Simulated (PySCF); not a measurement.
# SnF⁺ at other levels of theory

Starting from one script, swap the method and compare what comes out for SnF⁺.

Computed with PySCF 2.14.0. Level: method and basis as typed in the scripts.

3 further runs of the same task are left out: 1 for a known fault of the program, 2 that didn't finish.

## 1. The system as given

SnF⁺: 2 atoms, charge 1, spin multiplicity 1.

Bond lengths: Sn1–F2 1.859 Å.

## 2. Base script

Contents of input.py:

```python
from pyscf import gto, scf, mp

mol = gto.M(
    atom='Sn 0 0 0; F 0 0 1.859',
    basis='ano-rcc-vdzp',
    charge=1,
    spin=0,
    verbose=3,
)
mf = scf.RHF(mol)
mf = mf.sfx2c1e()
mf.kernel()
mp.MP2(mf).kernel()
mf.dip_moment()
print('orbital energies (hartree):', mf.mo_energy[..., max(0, mol.nelec[1]-3):mol.nelec[0]+3].round(4))
```

Run with:

```sh
OMP_NUM_THREADS=1 python input.py
```

Output:

```text
converged SCF energy = -6273.05965256068
E(RMP2) = -6273.72191008004  E_corr = -0.662257519364471
E(SCS-RMP2) = -6273.65613802913  E_corr = -0.596485468452992
Dipole moment(X, Y, Z, Debye): -0.00000, -0.00000, -2.75185
orbital energies (hartree): [-0.8359 -0.8359 -0.7063 -0.2405 -0.2405 -0.1214]
```

Run time: 5.5 s. Hardware: 1 thread of Intel Xeon 6975P-C, shared host; peak memory 0.15 GiB.

Base result: E(SCF) = -6273.059653 Eh, E(MP2) − E(SCF) = -0.66226 Eh.

The bond length is a typed value, not an optimised one. The dipole of an ion depends on the origin.

## 3. Pbe (RKS)

Variant 1 changes functional: none (Hartree–Fock) → pbe; SCF type: RHF → RKS; step after the SCF: mp2 → analyze.

Contents of input.py:

```python
from pyscf import gto, dft

mol = gto.M(
    atom='Sn 0 0 0; F 0 0 1.859',
    basis='ano-rcc-vdzp',
    charge=1,
    spin=0,
    verbose=3,
)
mf = dft.RKS(mol, xc='pbe')
mf = mf.sfx2c1e()
mf.kernel()
mf.analyze()
print('orbital energies (hartree):', mf.mo_energy[..., max(0, mol.nelec[1]-3):mol.nelec[0]+3].round(4))
```

Run with:

```sh
OMP_NUM_THREADS=1 python input.py
```

Output:

```text
converged SCF energy = -6275.72002596809
**** MO energy ****
MO #1   energy= -1064.52178385092  occ= 2
MO #2   energy= -161.007363155108  occ= 2
MO #3   energy= -144.669037285061  occ= 2
MO #4   energy= -144.669037285055  occ= 2
MO #5   energy= -144.66746170223   occ= 2
MO #6   energy= -31.3327780830189  occ= 2
MO #7   energy= -25.9816590465578  occ= 2
MO #8   energy= -25.9816590460459  occ= 2
MO #9   energy= -25.9782460092045  occ= 2
MO #10  energy= -24.4947035111951  occ= 2
MO #11  energy= -17.6990035973682  occ= 2
MO #12  energy= -17.6990035027147  occ= 2
MO #13  energy= -17.6966863423661  occ= 2
MO #14  energy= -17.6966863423592  occ= 2
MO #15  energy= -17.6958527282481  occ= 2
MO #16  energy= -5.22595071992596  occ= 2
MO #17  energy= -3.60925262176315  occ= 2
MO #18  energy= -3.60925262164557  occ= 2
MO #19  energy= -3.60125873454415  occ= 2
MO #20  energy= -1.32811322730953  occ= 2
MO #21  energy= -1.26399547967244  occ= 2
MO #22  energy= -1.26399536099211  occ= 2
MO #23  energy= -1.25779393584541  occ= 2
MO #24  energy= -1.25779393583096  occ= 2
MO #25  energy= -1.21724678977752  occ= 2
MO #26  energy= -0.697153347504825 occ= 2
MO #27  energy= -0.58237211717277  occ= 2
MO #28  energy= -0.582372117160755 occ= 2
MO #29  energy= -0.559567267747509 occ= 2
MO #30  energy= -0.373172464533038 occ= 0
MO #31  energy= -0.373172464519699 occ= 0
MO #32  energy= -0.265065544673575 occ= 0
MO #33  energy= 0.0260428368789129 occ= 0
MO #34  energy= 0.0260428369191725 occ= 0
MO #35  energy= 0.0586567104746236 occ= 0
MO #36  energy= 0.113196823539022  occ= 0
MO #37  energy= 0.207970770886552  occ= 0
MO #38  energy= 0.207970770892865  occ= 0
MO #39  energy= 0.24730215652456   occ= 0
MO #40  energy= 0.247302353127503  occ= 0
MO #41  energy= 0.35730979512452   occ= 0
MO #42  energy= 0.576432805750116  occ= 0
MO #43  energy= 0.589062875198191  occ= 0
MO #44  energy= 0.589062875225272  occ= 0
MO #45  energy= 1.36808274624725   occ= 0
MO #46  energy= 1.38823282288658   occ= 0
MO #47  energy= 1.38823282291626   occ= 0
MO #48  energy= 1.39294731070944   occ= 0
MO #49  energy= 1.39294731071779   occ= 0
MO #50  energy= 1.3955104355884    occ= 0
MO #51  energy= 1.39551103325691   occ= 0
MO #52  energy= 1.70472023124449   occ= 0
MO #53  energy= 2.18104731505921   occ= 0
MO #54  energy= 2.18105684396752   occ= 0
MO #55  energy= 2.37402750109463   occ= 0
MO #56  energy= 2.37402750113337   occ= 0
MO #57  energy= 2.73803963943122   occ= 0
 ** Mulliken atomic charges  **
charge of    0Sn =      1.40119
charge of    1F =     -0.40119
Dipole moment(X, Y, Z, Debye): -0.00000, -0.00000, -1.99026
orbital energies (hartree): [-0.5824 -0.5824 -0.5596 -0.3732 -0.3732 -0.2651]
```

It took 6.3 s on 1 thread of Intel Xeon 6975P-C, shared host; peak memory 0.22 GiB.

This run: E(SCF) = -6275.720026 Eh.

## 4. Polarisability

Variant 2 changes step after the SCF: mp2 → polarizability.

input.py, as its differences from that of step 2:

```diff
@@ -1,2 +1,3 @@
-from pyscf import gto, scf, mp
+from pyscf import gto, scf
+from pyscf.prop.polarizability import rhf as pol
 
@@ -12,3 +13,4 @@
 mf.kernel()
-mp.MP2(mf).kernel()
+print('polarizability (a.u.)')
+print(pol.Polarizability(mf).polarizability().round(4))
 mf.dip_moment()
```

Run with:

```sh
OMP_NUM_THREADS=1 python input.py
```

Output:

```text
converged SCF energy = -6273.05965256068
polarizability (a.u.)
[[24.2999  0.      0.    ]
 [ 0.     24.2999 -0.    ]
 [ 0.     -0.     26.7804]]
Dipole moment(X, Y, Z, Debye): -0.00000, -0.00000, -2.75185
orbital energies (hartree): [-0.8359 -0.8359 -0.7063 -0.2405 -0.2405 -0.1214]
```

Wall time 5.4 s (1 thread of Intel Xeon 6975P-C, shared host).

This run: E(SCF) = -6273.059653 Eh (no change), α(xx, yy, zz) = 24.3, 24.3, 26.8 bohr³.

## 5. Stability test

Variant 3 changes step after the SCF: mp2 → stability.

input.py, as its differences from that of step 2:

```diff
@@ -1,2 +1,2 @@
-from pyscf import gto, scf, mp
+from pyscf import gto, scf
 
@@ -12,3 +12,3 @@
 mf.kernel()
-mp.MP2(mf).kernel()
+mf.stability(internal=True, external=True)
 mf.dip_moment()
```

Run with:

```sh
OMP_NUM_THREADS=1 python input.py
```

Output:

```text
converged SCF energy = -6273.05965256068
<class 'pyscf.x2c.sfx2c1e.sfX2C1eRHF'> wavefunction is stable in the internal stability analysis
<class 'pyscf.x2c.sfx2c1e.sfX2C1eRHF'> wavefunction is stable in the real -> complex stability analysis
<class 'pyscf.x2c.sfx2c1e.sfX2C1eRHF'> wavefunction is stable in the RHF/RKS -> UHF/UKS stability analysis
Dipole moment(X, Y, Z, Debye): -0.00000, -0.00000, -2.75185
orbital energies (hartree): [-0.8359 -0.8359 -0.7063 -0.2405 -0.2405 -0.1214]
```

Wall time 5.7 s (1 thread of Intel Xeon 6975P-C, shared host).

This run: E(SCF) = -6273.059653 Eh (no change), internal stable; real -> complex stable; RHF/RKS -> UHF/UKS stable.

## 6. MP2

Variant 4 changes frozen orbitals: none → 19.

input.py, as its differences from that of step 2:

```diff
@@ -12,3 +12,3 @@
 mf.kernel()
-mp.MP2(mf).kernel()
+mp.MP2(mf, frozen=19).kernel()
 mf.dip_moment()
```

Run with:

```sh
OMP_NUM_THREADS=1 python input.py
```

Output:

```text
converged SCF energy = -6273.05965256068
E(RMP2) = -6273.63105219897  E_corr = -0.571399638291853
E(SCS-RMP2) = -6273.57278320413  E_corr = -0.513130643449825
Dipole moment(X, Y, Z, Debye): -0.00000, -0.00000, -2.75185
orbital energies (hartree): [-0.8359 -0.8359 -0.7063 -0.2405 -0.2405 -0.1214]
```

Wall time 5.4 s (1 thread of Intel Xeon 6975P-C, shared host).

Outcome: E(SCF) = -6273.059653 Eh (no change), E(MP2) − E(SCF) = -0.57140 Eh.

## 7. Population analysis

Variant 5 changes step after the SCF: mp2 → analyze.

Contents of input.py:

```python
from pyscf import gto, scf

mol = gto.M(
    atom='Sn 0 0 0; F 0 0 1.859',
    basis='ano-rcc-vdzp',
    charge=1,
    spin=0,
    verbose=3,
)
mf = scf.RHF(mol)
mf = mf.sfx2c1e()
mf.kernel()
mf.analyze()
print('orbital energies (hartree):', mf.mo_energy[..., max(0, mol.nelec[1]-3):mol.nelec[0]+3].round(4))
```

Run with:

```sh
OMP_NUM_THREADS=1 python input.py
```

Output:

```text
converged SCF energy = -6273.05965256068
**** MO energy ****
MO #1   energy= -1078.70749858114  occ= 2
MO #2   energy= -166.538954316849  occ= 2
MO #3   energy= -149.367483761783  occ= 2
MO #4   energy= -149.367483761778  occ= 2
MO #5   energy= -149.366675003165  occ= 2
MO #6   energy= -33.8708906787461  occ= 2
MO #7   energy= -28.1063840866951  occ= 2
MO #8   energy= -28.1063840861872  occ= 2
MO #9   energy= -28.1033999860294  occ= 2
MO #10  energy= -26.4842232610787  occ= 2
MO #11  energy= -19.2153433737074  occ= 2
MO #12  energy= -19.2153433736895  occ= 2
MO #13  energy= -19.212751479383   occ= 2
MO #14  energy= -19.2127514793758  occ= 2
MO #15  energy= -19.2122713830245  occ= 2
MO #16  energy= -6.21668560667653  occ= 2
MO #17  energy= -4.38647905104763  occ= 2
MO #18  energy= -4.38647905092934  occ= 2
MO #19  energy= -4.38047041811078  occ= 2
MO #20  energy= -1.79033416004085  occ= 2
MO #21  energy= -1.64954246809929  occ= 2
MO #22  energy= -1.64954246808601  occ= 2
MO #23  energy= -1.6428291023015   occ= 2
MO #24  energy= -1.6428291022878   occ= 2
MO #25  energy= -1.61849004805204  occ= 2
MO #26  energy= -0.915099271515313 occ= 2
MO #27  energy= -0.835935224332966 occ= 2
MO #28  energy= -0.835935224320451 occ= 2
MO #29  energy= -0.706295542394861 occ= 2
MO #30  energy= -0.24052359405303  occ= 0
MO #31  energy= -0.240523594041296 occ= 0
MO #32  energy= -0.121413107279988 occ= 0
MO #33  energy= 0.181415925806916  occ= 0
MO #34  energy= 0.181415925848647  occ= 0
MO #35  energy= 0.24898685505482   occ= 0
MO #36  energy= 0.325192371257492  occ= 0
MO #37  energy= 0.470649193115494  occ= 0
MO #38  energy= 0.470649193121351  occ= 0
MO #39  energy= 0.499115718431864  occ= 0
MO #40  energy= 0.49911571845743   occ= 0
MO #41  energy= 0.609598354423049  occ= 0
MO #42  energy= 0.896566118817515  occ= 0
MO #43  energy= 0.896566118843626  occ= 0
MO #44  energy= 0.911601077660163  occ= 0
MO #45  energy= 1.8001511867715    occ= 0
MO #46  energy= 1.81572021655431   occ= 0
MO #47  energy= 1.81572021658392   occ= 0
MO #48  energy= 1.82158127939051   occ= 0
MO #49  energy= 1.82158127939883   occ= 0
MO #50  energy= 1.82542698804915   occ= 0
MO #51  energy= 1.8254269880521    occ= 0
MO #52  energy= 2.1458853235687    occ= 0
MO #53  energy= 2.6447820813111    occ= 0
MO #54  energy= 2.64478208131475   occ= 0
MO #55  energy= 2.86329480795627   occ= 0
MO #56  energy= 2.86329480799597   occ= 0
MO #57  energy= 3.26284559803426   occ= 0
 ** Mulliken atomic charges  **
charge of    0Sn =      1.57002
charge of    1F =     -0.57002
Dipole moment(X, Y, Z, Debye): -0.00000, -0.00000, -2.75185
orbital energies (hartree): [-0.8359 -0.8359 -0.7063 -0.2405 -0.2405 -0.1214]
```

Run time: 5.3 s. Hardware: 1 thread of Intel Xeon 6975P-C, shared host.

Result: E(SCF) = -6273.059653 Eh (no change).

## 8. Comparison

| run | E(SCF) (hartree) | from base (eV) | gap (eV) | after the SCF |
| --- | --- | --- | --- | --- |
| base | -6273.059653 | 0 | 12.68 | MP2 correlation -18.021 eV |
| pbe (RKS) | -6275.720026 | not comparable | 5.07 | n/a |
| polarisability | -6273.059653 | 0.0000 | 12.68 | mean α 25.1 bohr³ |
| stability test | -6273.059653 | 0.0000 | 12.68 | stable |
| MP2 | -6273.059653 | 0.0000 | 12.68 | MP2 correlation -15.549 eV, core frozen |
| population analysis | -6273.059653 | 0.0000 | 12.68 | n/a |

Wall time on 1 thread of Intel Xeon 6975P-C, shared host, start-up included: base 5.5 s; pbe (RKS) 6.3 s; polarisability 5.4 s; stability test 5.7 s; MP2 5.4 s; population analysis 5.3 s.

Total energies of different functionals can't be compared with each other; differences within one functional can.
